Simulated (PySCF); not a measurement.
# Solver options tried on Se⁺ (quartet)

Do solver options change the result for Se⁺ (quartet), or only the number of cycles?

The runs use PySCF 2.14.0; each script names its method and basis.

1 further run of the same task is left out (it didn't finish).

## Step 1: The atom

Se⁺ (quartet): 1 atom, charge 1, spin multiplicity 4.

## Step 2: The base run

input.py

```python
from pyscf import gto, scf

mol = gto.M(
    atom='Se 0 0 0',
    basis='sbkjc',
    ecp={'Se': 'sbkjc'},
    charge=1,
    spin=3,
    symmetry=True,
    verbose=4,
)
mf = scf.ROHF(mol)
mf.kernel()
mf.mulliken_pop()
mf.dip_moment()
print('orbital energies (hartree):', mf.mo_energy[..., max(0, mol.nelec[1]-3):mol.nelec[0]+3].round(4))
```

The run is started by

```bash
OMP_NUM_THREADS=1 python input.py
```

The log of this run is left out.

Base result: E(SCF) = -8.825864 Eh, 6 cycles.

The quartet is typed in the script; nothing here shows that it is the ground state.

## Step 3: Cycle limit 200

Variant 1 changes cycle limit: 50 → 200.

input.py: that of step 2 with these lines changed.

```diff
@@ -12,2 +12,3 @@
 mf = scf.ROHF(mol)
+mf.max_cycle = 200
 mf.kernel()
```

The run is started by

```bash
OMP_NUM_THREADS=1 python input.py
```

The log of the run (excerpt; [...] marks lines left out):

```text
[lines on the frontier levels of each cycle are left out]
PySCF version 2.14.0

[INPUT] verbose = 4
[INPUT] num. atoms = 1
[INPUT] num. electrons = 5
[INPUT] charge = 1
[INPUT] spin (= nelec alpha-beta = 2S) = 3
[INPUT] symmetry True subgroup None
[INPUT] Mole.unit = angstrom
[INPUT] Symbol           X                Y                Z      unit          X                Y                Z       unit  Magmom
[INPUT]  1 Se     0.000000000000   0.000000000000   0.000000000000 AA    0.000000000000   0.000000000000   0.000000000000 Bohr   0.0

nuclear repulsion = 0
point group symmetry = SO3
symmetry origin: [0. 0. 0.]
symmetry axis x: [1. 0. 0.]
symmetry axis y: [0. 1. 0.]
symmetry axis z: [0. 0. 1.]
num. orbitals of irrep s+0 = 2
num. orbitals of irrep p-1 = 2
num. orbitals of irrep p+0 = 2
num. orbitals of irrep p+1 = 2
number of shells = 4
number of NR pGTOs = 20
number of NR cGTOs = 8
basis = sbkjc
ecp = {'Se': 'sbkjc'}

******** <class 'pyscf.scf.hf_symm.SymAdaptedROHF'> ********
method = SymAdaptedROHF
initial guess = minao
damping factor = 0
level_shift factor = 0
DIIS = <class 'pyscf.scf.diis.CDIIS'>
diis_start_cycle = 1
diis_space = 8
diis_damp = 0
SCF conv_tol = 1e-09
SCF conv_tol_grad = None
SCF max_cycles = 200
direct_scf = True
direct_scf_tol = 1e-13
num. doubly occ = 1  num. singly occ = 3
Freeze 0 electrons in irreps []
    5 free electrons in irreps s+0 p-1 p+0 p+1
Set gradient conv threshold to 3.16228e-05
init E= -8.69754388365114
cycle= 1 E= -8.75896996993746  delta_E= -0.0614  |g|= 0.239  |ddm|= 1.39
cycle= 2 E= -8.82575936283008  delta_E= -0.0668  |g|= 0.0183  |ddm|= 0.699
cycle= 3 E= -8.82586280061643  delta_E= -0.000103  |g|= 0.00189  |ddm|= 0.0249
cycle= 4 E= -8.82586364341795  delta_E= -8.43e-07  |g|= 7.38e-05  |ddm|= 0.0023
cycle= 5 E= -8.82586364957557  delta_E= -6.16e-09  |g|= 2.75e-05  |ddm|= 0.000155
cycle= 6 E= -8.82586365020396  delta_E= -6.28e-10  |g|= 1.66e-05  |ddm|= 3.64e-05
Extra cycle  E= -8.82586365056473  delta_E= -3.61e-10  |g|= 2.45e-06  |ddm|= 5.94e-05
converged SCF energy = -8.82586365056473
 ** Mulliken pop  **
pop of  0 Se 4s           1.83428
pop of  0 Se 5s           0.16572
pop of  0 Se 4px          0.92561
pop of  0 Se 4py          0.92561
pop of  0 Se 4pz          0.92561
pop of  0 Se 5px          0.07439
pop of  0 Se 5py          0.07439
pop of  0 Se 5pz          0.07439
 ** Mulliken atomic charges  **
charge of    0Se =      1.00000

WARN: System has nonzero charge 1; the dipole moment is origin-dependent.
Location of origin: [0. 0. 0.]

Dipole moment(X, Y, Z, Debye):  0.00000,  0.00000,  0.00000
orbital energies (hartree): [-1.1923 -0.5325 -0.5325 -0.5325  0.0723  0.0723  0.0723]
```

Run time: 0.5 s. Hardware: 1 thread of Arm Neoverse V2, shared host.

This run: E(SCF) = -8.825864 Eh (no change), 6 cycles.

## Step 4: DIIS space 20

Variant 2 changes DIIS space: default → 20.

input.py: that of step 2 with these lines changed.

```diff
@@ -12,2 +12,3 @@
 mf = scf.ROHF(mol)
+mf.diis_space = 20
 mf.kernel()
```

The run is started by

```bash
OMP_NUM_THREADS=1 python input.py
```

The log of the run (excerpt; [...] marks lines left out):

```text
[lines on the frontier levels of each cycle are left out]
[... 35 set-up lines left out, the same as in an earlier log ...]
diis_space = 20
[... 3 set-up lines left out, the same as in an earlier log ...]
SCF max_cycles = 50
[... 6 set-up lines left out, the same as in an earlier log ...]
init E= -8.69754388365114
cycle= 1 E= -8.75896996993746  delta_E= -0.0614  |g|= 0.239  |ddm|= 1.39
cycle= 2 E= -8.82575936283008  delta_E= -0.0668  |g|= 0.0183  |ddm|= 0.699
cycle= 3 E= -8.82586280061643  delta_E= -0.000103  |g|= 0.00189  |ddm|= 0.0249
cycle= 4 E= -8.82586364341795  delta_E= -8.43e-07  |g|= 7.38e-05  |ddm|= 0.0023
cycle= 5 E= -8.82586364957557  delta_E= -6.16e-09  |g|= 2.75e-05  |ddm|= 0.000155
cycle= 6 E= -8.82586365020396  delta_E= -6.28e-10  |g|= 1.66e-05  |ddm|= 3.64e-05
Extra cycle  E= -8.82586365056473  delta_E= -3.61e-10  |g|= 2.45e-06  |ddm|= 5.94e-05
converged SCF energy = -8.82586365056473
 ** Mulliken pop  **
pop of  0 Se 4s           1.83428
pop of  0 Se 5s           0.16572
pop of  0 Se 4px          0.92561
pop of  0 Se 4py          0.92561
pop of  0 Se 4pz          0.92561
pop of  0 Se 5px          0.07439
pop of  0 Se 5py          0.07439
pop of  0 Se 5pz          0.07439
 ** Mulliken atomic charges  **
charge of    0Se =      1.00000

WARN: System has nonzero charge 1; the dipole moment is origin-dependent.
Location of origin: [0. 0. 0.]

Dipole moment(X, Y, Z, Debye):  0.00000,  0.00000,  0.00000
orbital energies (hartree): [-1.1923 -0.5325 -0.5325 -0.5325  0.0723  0.0723  0.0723]
```

It took 0.49 s on 1 thread of Arm Neoverse V2, shared host.

This run: E(SCF) = -8.825864 Eh (no change), 6 cycles.

## Step 5: Second-order solver on

Variant 3 changes second-order solver: off → on.

input.py: that of step 2 with these lines changed.

```diff
@@ -12,2 +12,3 @@
 mf = scf.ROHF(mol)
+mf = mf.newton()
 mf.kernel()
```

The run is started by

```bash
OMP_NUM_THREADS=1 python input.py
```

The log of the run:

```text
[... 30 set-up lines left out, the same as in an earlier log ...]
******** <class 'pyscf.soscf.newton_ah.SecondOrderSymAdaptedROHF'> ********
method = SecondOrderSymAdaptedROHF
[... 13 set-up lines left out, the same as in an earlier log ...]
******** <class 'pyscf.scf.hf_symm.SymAdaptedROHF'> Newton solver flags ********
SCF tol = 1e-09
conv_tol_grad = None
max. SCF cycles = 50
[... 2 set-up lines left out, the same as in an earlier log ...]
max_cycle_inner = 12
max_stepsize = 0.05
ah_start_tol = 1e+09
ah_level_shift = 0
ah_conv_tol = 1e-12
ah_lindep = 1e-14
ah_start_cycle = 1
ah_max_cycle = 40
ah_grad_trust_region = 2.5
kf_interval = 4
kf_trust_region = 5
canonicalization = True
Set conv_tol_grad to 3.16228e-05
Initial guess E= -8.75896996993746  |g|= 0.238929
macro= 0  E= -8.82410843098669  delta_E= -0.0651385  |g|= 0.0382042  2 KF 5 JK
macro= 1  E= -8.82586356193529  delta_E= -0.00175513  |g|= 0.0382042  1 KF 3 JK
macro= 2  E= -8.82586365056745  delta_E= -8.86322e-08  |g|= 0.000276555  1 KF 3 JK
macro= 3  E= -8.82586365056745  delta_E= 0  |g|= 2.13578e-08  1 KF 2 JK
Canonicalize SCF orbitals
macro X = 4  E=-8.82586365056745  |g|= 2.13578e-08  total 6 KF 18 JK
converged SCF energy = -8.82586365056745
 ** Mulliken pop  **
pop of  0 Se 4s           1.83428
pop of  0 Se 5s           0.16572
pop of  0 Se 4px          0.92561
pop of  0 Se 4py          0.92561
pop of  0 Se 4pz          0.92561
pop of  0 Se 5px          0.07439
pop of  0 Se 5py          0.07439
pop of  0 Se 5pz          0.07439
 ** Mulliken atomic charges  **
charge of    0Se =      1.00000

WARN: System has nonzero charge 1; the dipole moment is origin-dependent.
Location of origin: [0. 0. 0.]

Dipole moment(X, Y, Z, Debye):  0.00000,  0.00000,  0.00000
orbital energies (hartree): [-1.1923 -0.5325 -0.5325 -0.5325  0.0723  0.0723  0.0723]
```

It took 0.61 s on 1 thread of Arm Neoverse V2, shared host.

Result: E(SCF) = -8.825864 Eh (no change), 4 macro-iterations.

## Step 6: Initial guess random

Variant 4 changes initial guess: minao → random.

input.py: that of step 2 with these lines changed.

```diff
@@ -12,2 +12,3 @@
 mf = scf.ROHF(mol)
+mf.init_guess = 'random'
 mf.kernel()
```

The run is started by

```bash
OMP_NUM_THREADS=1 python input.py
```

The log of the run (excerpt; [...] marks lines left out):

```text
[lines on the frontier levels of each cycle are left out]
[... 30 set-up lines left out, the same as in an earlier log ...]
initial guess = random
[... 15 set-up lines left out, the same as in an earlier log ...]
init E= -8.69754388365114
cycle= 1 E= -8.75896996993746  delta_E= -0.0614  |g|= 0.239  |ddm|= 1.39
cycle= 2 E= -8.82575936283008  delta_E= -0.0668  |g|= 0.0183  |ddm|= 0.699
cycle= 3 E= -8.82586280061643  delta_E= -0.000103  |g|= 0.00189  |ddm|= 0.0249
cycle= 4 E= -8.82586364341795  delta_E= -8.43e-07  |g|= 7.38e-05  |ddm|= 0.0023
cycle= 5 E= -8.82586364957557  delta_E= -6.16e-09  |g|= 2.75e-05  |ddm|= 0.000155
cycle= 6 E= -8.82586365020396  delta_E= -6.28e-10  |g|= 1.66e-05  |ddm|= 3.64e-05
Extra cycle  E= -8.82586365056473  delta_E= -3.61e-10  |g|= 2.45e-06  |ddm|= 5.94e-05
converged SCF energy = -8.82586365056473
 ** Mulliken pop  **
pop of  0 Se 4s           1.83428
pop of  0 Se 5s           0.16572
pop of  0 Se 4px          0.92561
pop of  0 Se 4py          0.92561
pop of  0 Se 4pz          0.92561
pop of  0 Se 5px          0.07439
pop of  0 Se 5py          0.07439
pop of  0 Se 5pz          0.07439
 ** Mulliken atomic charges  **
charge of    0Se =      1.00000

WARN: System has nonzero charge 1; the dipole moment is origin-dependent.
Location of origin: [0. 0. 0.]

Dipole moment(X, Y, Z, Debye):  0.00000,  0.00000,  0.00000
orbital energies (hartree): [-1.1923 -0.5325 -0.5325 -0.5325  0.0723  0.0723  0.0723]
```

Wall time 0.49 s (1 thread of Arm Neoverse V2, shared host).

Outcome: E(SCF) = -8.825864 Eh (no change), 6 cycles.

## Step 7: Point-group symmetry off

Variant 5 changes point-group symmetry: on → off.

input.py: that of step 2 with these lines changed.

```diff
@@ -8,3 +8,2 @@
     spin=3,
-    symmetry=True,
     verbose=4,
```

The run is started by

```bash
OMP_NUM_THREADS=1 python input.py
```

The log of the run (excerpt; [...] marks lines left out):

```text
[lines on the frontier levels of each cycle are left out]
[... 7 set-up lines left out, the same as in an earlier log ...]
[INPUT] symmetry False subgroup None
[... 11 set-up lines left out, the same as in an earlier log ...]
******** <class 'pyscf.scf.rohf.ROHF'> ********
method = ROHF
[... 14 set-up lines left out, the same as in an earlier log ...]
init E= -8.69754388365114
cycle= 1 E= -8.75896996993746  delta_E= -0.0614  |g|= 0.239  |ddm|= 1.39
cycle= 2 E= -8.82575936283008  delta_E= -0.0668  |g|= 0.0183  |ddm|= 0.699
cycle= 3 E= -8.82586280061643  delta_E= -0.000103  |g|= 0.00189  |ddm|= 0.0249
cycle= 4 E= -8.82586364341795  delta_E= -8.43e-07  |g|= 7.38e-05  |ddm|= 0.0023
cycle= 5 E= -8.82586364957556  delta_E= -6.16e-09  |g|= 2.75e-05  |ddm|= 0.000155
cycle= 6 E= -8.82586365020396  delta_E= -6.28e-10  |g|= 1.66e-05  |ddm|= 3.64e-05
Extra cycle  E= -8.82586365056473  delta_E= -3.61e-10  |g|= 2.45e-06  |ddm|= 5.94e-05
converged SCF energy = -8.82586365056473
 ** Mulliken pop  **
pop of  0 Se 4s           1.83428
pop of  0 Se 5s           0.16572
pop of  0 Se 4px          0.92561
pop of  0 Se 4py          0.92561
pop of  0 Se 4pz          0.92561
pop of  0 Se 5px          0.07439
pop of  0 Se 5py          0.07439
pop of  0 Se 5pz          0.07439
 ** Mulliken atomic charges  **
charge of    0Se =      1.00000

WARN: System has nonzero charge 1; the dipole moment is origin-dependent.
Location of origin: [0. 0. 0.]

Dipole moment(X, Y, Z, Debye):  0.00000, -0.00000,  0.00000
orbital energies (hartree): [-1.1923 -0.5325 -0.5325 -0.5325  0.0723  0.0723  0.0723]
```

It took 0.48 s on 1 thread of Arm Neoverse V2, shared host.

Outcome: E(SCF) = -8.825864 Eh (no change), 6 cycles.

## Step 8: Side by side

```
                     run  E(SCF) (hartree)  from base (eV)   cycles
                    base         -8.825864               0        6
         cycle limit 200         -8.825864          0.0000        6
           DIIS space 20         -8.825864          0.0000        6
  second-order solver on         -8.825864          0.0000  4 macro
    initial guess random         -8.825864          0.0000        6
point-group symmetry off         -8.825864          0.0000        6
```

Wall time on 1 thread of Arm Neoverse V2, shared host, start-up included: base 0.49 s; cycle limit 200 0.5 s; DIIS space 20 0.49 s; second-order solver on 0.61 s; initial guess random 0.49 s; point-group symmetry off 0.48 s.

Distance from each run's final energy (log10 hartree) by cycle:

```
                     run  cycle 1  cycle 2  cycle 3  cycle 5  cycle 8  cycle 12
                    base     -1.2     -4.0     -6.1     -9.0     done      done
         cycle limit 200     -1.2     -4.0     -6.1     -9.0     done      done
           DIIS space 20     -1.2     -4.0     -6.1     -9.0     done      done
  second-order solver on     -2.8     -7.1    < -11     done     done      done
    initial guess random     -1.2     -4.0     -6.1     -9.0     done      done
point-group symmetry off     -1.2     -4.0     -6.1     -9.0     done      done
```

**Reading.** No change of the SCF energy comes from cycle limit 200 or DIIS space 20 or second-order solver on or initial guess random or point-group symmetry off. PySCF falls back to minao for a guess that it doesn't know or can't read, so that run repeats the base. With cycle limit 200, DIIS space 20, initial guess random, point-group symmetry off the path hardly changes: 6 cycles against 6. The cycles with DIIS space 20 repeat those of the base digit for digit, so the setting never acted.
